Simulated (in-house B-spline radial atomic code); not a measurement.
# Og²⁶⁺: excited configurations in jj coupling

Aim: the energies of several excited configurations of Og²⁶⁺ above a reference configuration, each from its own self-consistent run.

The numbers are computed with in-house B-spline radial atomic code version 1 (Dirac-Hartree-Fock, average of configuration, Fermi nucleus, basis-set limit), except any that are marked as measured or tabulated.

## (1) What is computed

```
element       : oganesson (Z = 118)
charge        : +26
electrons     : 92
configuration : 1s2 2s2 2p6 3s2 3p6 3d10 4s2 4p6 4d10 4f14 5s2 5p6 5d10 5f-6 6s2 6p6
Hamiltonian   : Dirac-Coulomb
nucleus       : Fermi, rms radius 6.135 fm
```

In configurations, a minus sign after the shell means j = l − 1/2 and a plus sign j = l + 1/2; the count of electrons follows.

The configuration is taken from the isoelectronic series, and need not be the lowest at this charge.

Settings of the run:

```ini
Z = 118
electrons = 92.0
configuration = 1s2 2s2 2p6 3s2 3p6 3d10 4s2 4p6 4d10 4f14 5s2 5p6 5d10 5f-6 6s2 6p6
hamiltonian = dirac
method = hf
spin_polarised = False
nucleus = fermi
rms_radius = 6.1351936736526005
mass_number = 295
atomic_mass = 295.216178
speed_of_light = 137.035999084
```

This reference run was done before. Its total energy is -54532.755079 hartree, and its levels are (the highest eight at most):

```csv
orbital,occupation,energy (eV),<r> (bohr)
5p1/2,2,-1601.72,0.4078
5p3/2,4,-1265.83,0.4855
5d3/2,4,-1078.68,0.5021
5d5/2,6,-1015.57,0.5226
6s1/2,2,-808.46,0.7349
5f5/2,6,-790.28,0.5500
6p1/2,2,-748.43,0.7519
6p3/2,4,-632.15,0.8769
```

## (2) Configuration 1s2 2s2 2p6 3s2 3p6 3d10 4s2 4p6 4d10 4f-5 4f+8 5s2 5p6 5d10 5f-4 5f+2 6s2 6p6 10d+1

Settings of the run:

```ini
Z = 118
electrons = 92.0
configuration = 1s2 2s2 2p6 3s2 3p6 3d10 4s2 4p6 4d10 4f-5 4f+8 5s2 5p6 5d10 5f-4 5f+2 6s2 6p6 10d+1
hamiltonian = dirac
method = hf
spin_polarised = False
nucleus = fermi
rms_radius = 6.1351936736526005
mass_number = 295
atomic_mass = 295.216178
speed_of_light = 137.035999084
```

From the run's result record (rounded, not every field):

```text
{
  "status": "converged",
  "iterations": 9,
  "energy [hartree]": {"total": -54462.8694879, "kinetic": 83328.0824345, "nuclear": -153522.616046, "coulomb": 16442.46262, "exact_exchange": -710.798496795},
  "breit [hartree]": {"gaunt": 109.7969, "retardation": -10.84962, "frequency_dependence": -3.208205},
  "qed [hartree]": {"uehling": -46.87258, "wichmann_kroll": 3.027449},
  "recoil [hartree]": 0.04420403,
  "orbitals [hartree, bohr; first row names the columns]": [
    ["name", "occ", "eps", "<r>"],
    ["1s1/2", 2.0, -8213.0883, 0.008824],
    ["2s1/2", 2.0, -1746.9762, 0.036124],
    ["2p1/2", 2.0, -1709.8153, 0.027437],
    ["2p3/2", 4.0, -1166.8007, 0.041973],
    ["3s1/2", 2.0, -499.53992, 0.096725],
    ["3p1/2", 2.0, -480.05743, 0.088762],
    ["3p3/2", 4.0, -346.5777, 0.11454],
    ["3d3/2", 4.0, -314.88636, 0.097421],
    ["3d5/2", 6.0, -293.9558, 0.1042],
    ["4s1/2", 2.0, -168.37095, 0.20716],
    ["4p1/2", 2.0, -158.37924, 0.20195],
    ["4p3/2", 4.0, -119.00464, 0.24681],
    ["4d3/2", 4.0, -103.16283, 0.23761],
    ["4d5/2", 6.0, -97.29371, 0.24884],
    ["4f5/2", 5.0, -76.983395, 0.22664],
    ["4f7/2", 8.0, -75.171533, 0.23269],
    ["5s1/2", 2.0, -65.302501, 0.40155],
    ["5p1/2", 2.0, -60.557716, 0.40464],
    ["5p3/2", 4.0, -48.125475, 0.48133],
    ["5d3/2", 4.0, -40.947122, 0.49652],
    ["5d5/2", 6.0, -38.926444, 0.51632],
    ["5f5/2", 4.0, -30.386419, 0.54128],
    ["5f7/2", 2.0, -29.888975, 0.54946],
    ["6s1/2", 2.0, -30.788078, 0.72612],
    ["6p1/2", 2.0, -28.516071, 0.74267],
    ["6p3/2", 4.0, -24.144393, 0.8636],
    ["10d5/2", 1.0, -5.1564542, 3.8404]
  ],
  "sum_r [bohr^k]": {"-1": 1302.613, "1": 31.51844, "2": 31.01484},
  "energy_minus_base [hartree]": 69.8855912
}
```

Wall time 1.7 s (1 thread, shared host).

energy_minus_base is the energy less that of the reference run.

Radial density 4πr²n(r) and radial functions P(r) = rR(r):

```csv
r (bohr),4πr²n,4f7/2,5f7/2,10d5/2
0.00147,143.7,0.0000,0.0000,0.0000
0.00238,193.4,0.0000,0.0000,0.0001
0.00384,227.5,0.0000,0.0000,0.0005
0.00621,224.0,0.0002,0.0001,0.0020
0.0100,192.5,0.0014,0.0008,0.0067
0.0162,198.1,0.0077,0.0046,0.0210
0.0262,241.3,0.0387,0.0230,0.0567
0.0423,209.8,0.1664,0.0980,0.1172
0.0684,234.9,0.5742,0.3308,0.1442
0.111,203.0,1.4285,0.7678,-0.0015
0.179,189.5,2.1845,0.8924,-0.1919
0.289,112.1,1.7119,-0.1928,0.0781
0.467,74.83,0.5151,-1.5033,0.1603
0.754,30.20,0.0396,-1.0131,-0.3125
1.22,3.200,0.0005,-0.1471,0.3780
1.97,0.1767,0.0000,-0.0024,-0.4131
3.18,0.07445,0.0000,0.0000,0.2728
5.15,0.2357,0.0000,0.0000,-0.4855
8.32,7.966e-06,0.0000,0.0000,-0.0028
13.4,6.662e-09,0.0000,0.0000,0.0001
```

On the record's full grid the radial density has clear maxima near r = 0.0049, 0.026, 0.087, 0.18, 4.0 bohr.

X-ray form factor of the spherical density:

```csv
sinθ/λ (1/Å),f (electrons)
0,92.000
0.1,90.172
0.2,86.933
0.3,82.384
0.4,76.834
0.6,65.177
0.8,55.117
1,47.392
1.4,36.838
1.8,29.730
2.5,21.192
4,12.895
6,8.433
```

## (3) Configuration 1s2 2s2 2p6 3s2 3p6 3d10 4s2 4p6 4d10 4f-6 4f+7 5s2 5p6 5d10 5f-6 6s2 6p6 7d+1

Settings of the run:

```ini
Z = 118
electrons = 92.0
configuration = 1s2 2s2 2p6 3s2 3p6 3d10 4s2 4p6 4d10 4f-6 4f+7 5s2 5p6 5d10 5f-6 6s2 6p6 7d+1
hamiltonian = dirac
method = hf
spin_polarised = False
nucleus = fermi
rms_radius = 6.1351936736526005
mass_number = 295
atomic_mass = 295.216178
speed_of_light = 137.035999084
```

Main fields:

```text
{
  "status": "converged",
  "iterations": 9,
  "energy [hartree]": {"total": -54473.4186611, "kinetic": 83342.9782112, "nuclear": -153593.459939, "coulomb": 16491.2594278, "exact_exchange": -714.196360663},
  "breit [hartree]": {"gaunt": 109.8638, "retardation": -10.85087, "frequency_dependence": -3.206393},
  "qed [hartree]": {"uehling": -46.87149, "wichmann_kroll": 3.027379},
  "recoil [hartree]": 0.04420573,
  "orbitals [hartree, bohr; first row names the columns]": [
    ["name", "occ", "eps", "<r>"],
    ["1s1/2", 2.0, -8212.4799, 0.008824],
    ["2s1/2", 2.0, -1746.3606, 0.036124],
    ["2p1/2", 2.0, -1709.2023, 0.027437],
    ["2p3/2", 4.0, -1166.1821, 0.041972],
    ["3s1/2", 2.0, -498.95373, 0.09673],
    ["3p1/2", 2.0, -479.54835, 0.08878],
    ["3p3/2", 4.0, -345.94397, 0.11454],
    ["3d3/2", 4.0, -314.49155, 0.097479],
    ["3d5/2", 6.0, -293.23771, 0.10417],
    ["4s1/2", 2.0, -167.85608, 0.20719],
    ["4p1/2", 2.0, -157.99012, 0.20196],
    ["4p3/2", 4.0, -118.45721, 0.24687],
    ["4d3/2", 4.0, -102.86194, 0.23763],
    ["4d5/2", 6.0, -96.668109, 0.24893],
    ["4f5/2", 6.0, -76.611035, 0.2271],
    ["4f7/2", 7.0, -74.568098, 0.23289],
    ["5s1/2", 2.0, -64.84612, 0.40172],
    ["5p1/2", 2.0, -60.208647, 0.40502],
    ["5p3/2", 4.0, -47.629205, 0.48162],
    ["5d3/2", 4.0, -40.72951, 0.49679],
    ["5d5/2", 6.0, -38.350842, 0.51695],
    ["5f5/2", 6.0, -30.042366, 0.54082],
    ["6s1/2", 2.0, -30.392618, 0.72702],
    ["6p1/2", 2.0, -28.158886, 0.74301],
    ["6p3/2", 4.0, -23.762871, 0.86526],
    ["7d5/2", 1.0, -12.690565, 1.5251]
  ],
  "sum_r [bohr^k]": {"-1": 1303.213, "1": 29.1995, "2": 17.1721},
  "energy_minus_base [hartree]": 59.336418
}
```

Wall time 1.4 s (1 thread, shared host).

## (4) Configuration 1s2 2s2 2p6 3s2 3p6 3d10 4s2 4p6 4d10 4f14 5s2 5p6 5d10 5f-1 5f+5 6s2 6p-1 6p+4 7d+1

Settings of the run:

```ini
Z = 118
electrons = 92.0
configuration = 1s2 2s2 2p6 3s2 3p6 3d10 4s2 4p6 4d10 4f14 5s2 5p6 5d10 5f-1 5f+5 6s2 6p-1 6p+4 7d+1
hamiltonian = dirac
method = hf
spin_polarised = False
nucleus = fermi
rms_radius = 6.1351936736526005
mass_number = 295
atomic_mass = 295.216178
speed_of_light = 137.035999084
```

Main fields:

```text
{
  "status": "converged",
  "iterations": 9,
  "energy [hartree]": {"total": -54515.5927169, "kinetic": 83351.6355249, "nuclear": -153749.445779, "coulomb": 16597.900691, "exact_exchange": -715.683153506},
  "breit [hartree]": {"gaunt": 109.7549, "retardation": -10.84562, "frequency_dependence": -3.208913},
  "qed [hartree]": {"uehling": -46.85452, "wichmann_kroll": 3.026156},
  "recoil [hartree]": 0.04425543,
  "orbitals [hartree, bohr; first row names the columns]": [
    ["name", "occ", "eps", "<r>"],
    ["1s1/2", 2.0, -8211.0242, 0.0088239],
    ["2s1/2", 2.0, -1744.7034, 0.036122],
    ["2p1/2", 2.0, -1707.5703, 0.027435],
    ["2p3/2", 4.0, -1164.4972, 0.04197],
    ["3s1/2", 2.0, -497.13074, 0.096733],
    ["3p1/2", 2.0, -477.63286, 0.088772],
    ["3p3/2", 4.0, -344.21152, 0.11457],
    ["3d3/2", 4.0, -312.49176, 0.097461],
    ["3d5/2", 6.0, -291.59325, 0.10423],
    ["4s1/2", 2.0, -166.37309, 0.20755],
    ["4p1/2", 2.0, -156.39717, 0.20241],
    ["4p3/2", 4.0, -117.21206, 0.2476],
    ["4d3/2", 4.0, -101.44636, 0.23837],
    ["4d5/2", 6.0, -95.51148, 0.24998],
    ["4f5/2", 6.0, -74.974431, 0.2289],
    ["4f7/2", 8.0, -73.296733, 0.23411],
    ["5s1/2", 2.0, -64.110097, 0.40377],
    ["5p1/2", 2.0, -59.218727, 0.40731],
    ["5p3/2", 4.0, -47.224013, 0.48463],
    ["5d3/2", 4.0, -39.680951, 0.50028],
    ["5d5/2", 6.0, -38.216486, 0.52076],
    ["5f5/2", 1.0, -29.439124, 0.54722],
    ["5f7/2", 5.0, -29.081882, 0.55683],
    ["6s1/2", 2.0, -30.048715, 0.73168],
    ["6p1/2", 1.0, -27.878413, 0.74897],
    ["6p3/2", 4.0, -23.597023, 0.87048],
    ["7d5/2", 1.0, -12.63833, 1.5315]
  ],
  "sum_r [bohr^k]": {"-1": 1304.535, "1": 28.91064, "2": 16.89626},
  "energy_minus_base [hartree]": 17.1623621
}
```

Wall time 1.5 s (1 thread, shared host).

## (5) Run with 1s2 2s2 2p6 3s2 3p6 3d10 4s2 4p6 4d10 4f14 5s2 5p6 5d10 5f-1 5f+5 6s2 6p-1 6p+4 9s1

Settings of the run:

```ini
Z = 118
electrons = 92.0
configuration = 1s2 2s2 2p6 3s2 3p6 3d10 4s2 4p6 4d10 4f14 5s2 5p6 5d10 5f-1 5f+5 6s2 6p-1 6p+4 9s1
hamiltonian = dirac
method = hf
spin_polarised = False
nucleus = fermi
rms_radius = 6.1351936736526005
mass_number = 295
atomic_mass = 295.216178
speed_of_light = 137.035999084
```

Main fields:

```text
{
  "status": "converged",
  "iterations": 9,
  "energy [hartree]": {"total": -54511.2156286, "kinetic": 83350.0133049, "nuclear": -153719.348944, "coulomb": 16573.6860734, "exact_exchange": -715.566062457},
  "breit [hartree]": {"gaunt": 109.7555, "retardation": -10.84515, "frequency_dependence": -3.20867},
  "qed [hartree]": {"uehling": -46.85861, "wichmann_kroll": 3.026392},
  "recoil [hartree]": 0.04425288,
  "orbitals [hartree, bohr; first row names the columns]": [
    ["name", "occ", "eps", "<r>"],
    ["1s1/2", 2.0, -8211.3043, 0.0088239],
    ["2s1/2", 2.0, -1744.9934, 0.036122],
    ["2p1/2", 2.0, -1707.8584, 0.027435],
    ["2p3/2", 4.0, -1164.7846, 0.04197],
    ["3s1/2", 2.0, -497.41448, 0.096731],
    ["3p1/2", 2.0, -477.91634, 0.088771],
    ["3p3/2", 4.0, -344.49145, 0.11457],
    ["3d3/2", 4.0, -312.77507, 0.097459],
    ["3d5/2", 6.0, -291.87332, 0.10423],
    ["4s1/2", 2.0, -166.64638, 0.20754],
    ["4p1/2", 2.0, -156.6701, 0.20241],
    ["4p3/2", 4.0, -117.48075, 0.24759],
    ["4d3/2", 4.0, -101.71657, 0.23836],
    ["4d5/2", 6.0, -95.777718, 0.24997],
    ["4f5/2", 6.0, -75.24486, 0.22887],
    ["4f7/2", 8.0, -73.565739, 0.23409],
    ["5s1/2", 2.0, -64.368535, 0.40371],
    ["5p1/2", 2.0, -59.47665, 0.40725],
    ["5p3/2", 4.0, -47.474581, 0.48453],
    ["5d3/2", 4.0, -39.932184, 0.50011],
    ["5d5/2", 6.0, -38.462042, 0.52063],
    ["5f5/2", 1.0, -29.686802, 0.54687],
    ["5f7/2", 5.0, -29.327012, 0.55646],
    ["6s1/2", 2.0, -30.281051, 0.73107],
    ["6p1/2", 1.0, -28.109302, 0.74838],
    ["6p3/2", 4.0, -23.812698, 0.86978],
    ["9s1/2", 1.0, -8.2600574, 2.4721]
  ],
  "sum_r [bohr^k]": {"-1": 1304.28, "1": 29.84172, "2": 21.05304},
  "energy_minus_base [hartree]": 21.5394505
}
```

Wall time 1.6 s (1 thread, shared host).

## (6) Energies above the reference

| net move | configuration | energy above the reference (eV) | largest <r> (bohr) |
| --- | --- | --- | --- |
| 5×5f5/2, 6p1/2 → 5×5f7/2, 7d5/2 | 1s2 2s2 2p6 3s2 3p6 3d10 4s2 4p6 4d10 4f14 5s2 5p6 5d10 5f-1 5f+5 6s2 6p-1 6p+4 7d+1 | 467.01 | 1.53 |
| 5×5f5/2, 6p1/2 → 5×5f7/2, 9s | 1s2 2s2 2p6 3s2 3p6 3d10 4s2 4p6 4d10 4f14 5s2 5p6 5d10 5f-1 5f+5 6s2 6p-1 6p+4 9s1 | 586.12 | 2.47 |
| 4f7/2 → 7d5/2 | 1s2 2s2 2p6 3s2 3p6 3d10 4s2 4p6 4d10 4f-6 4f+7 5s2 5p6 5d10 5f-6 6s2 6p6 7d+1 | 1614.63 | 1.53 |
| 4f5/2, 2×5f5/2 → 10d5/2, 2×5f7/2 | 1s2 2s2 2p6 3s2 3p6 3d10 4s2 4p6 4d10 4f-5 4f+8 5s2 5p6 5d10 5f-4 5f+2 6s2 6p6 10d+1 | 1901.68 | 3.84 |

At the bottom stands 5×5f5/2, 6p1/2 → 5×5f7/2, 7d5/2 (467.01 eV), at the top 4f5/2, 2×5f5/2 → 10d5/2, 2×5f7/2 (1901.68 eV). 2 of them lie more than 2 % above the ionisation threshold that Koopmans' theorem gives (632.15 eV), where such states can decay by emitting an electron. Two partly filled shells share a symmetry and can mix in the average, which may lower the energy, for: 4f5/2, 2×5f5/2 → 10d5/2, 2×5f7/2. These are averages over configurations, without correlation, not spectroscopic levels.
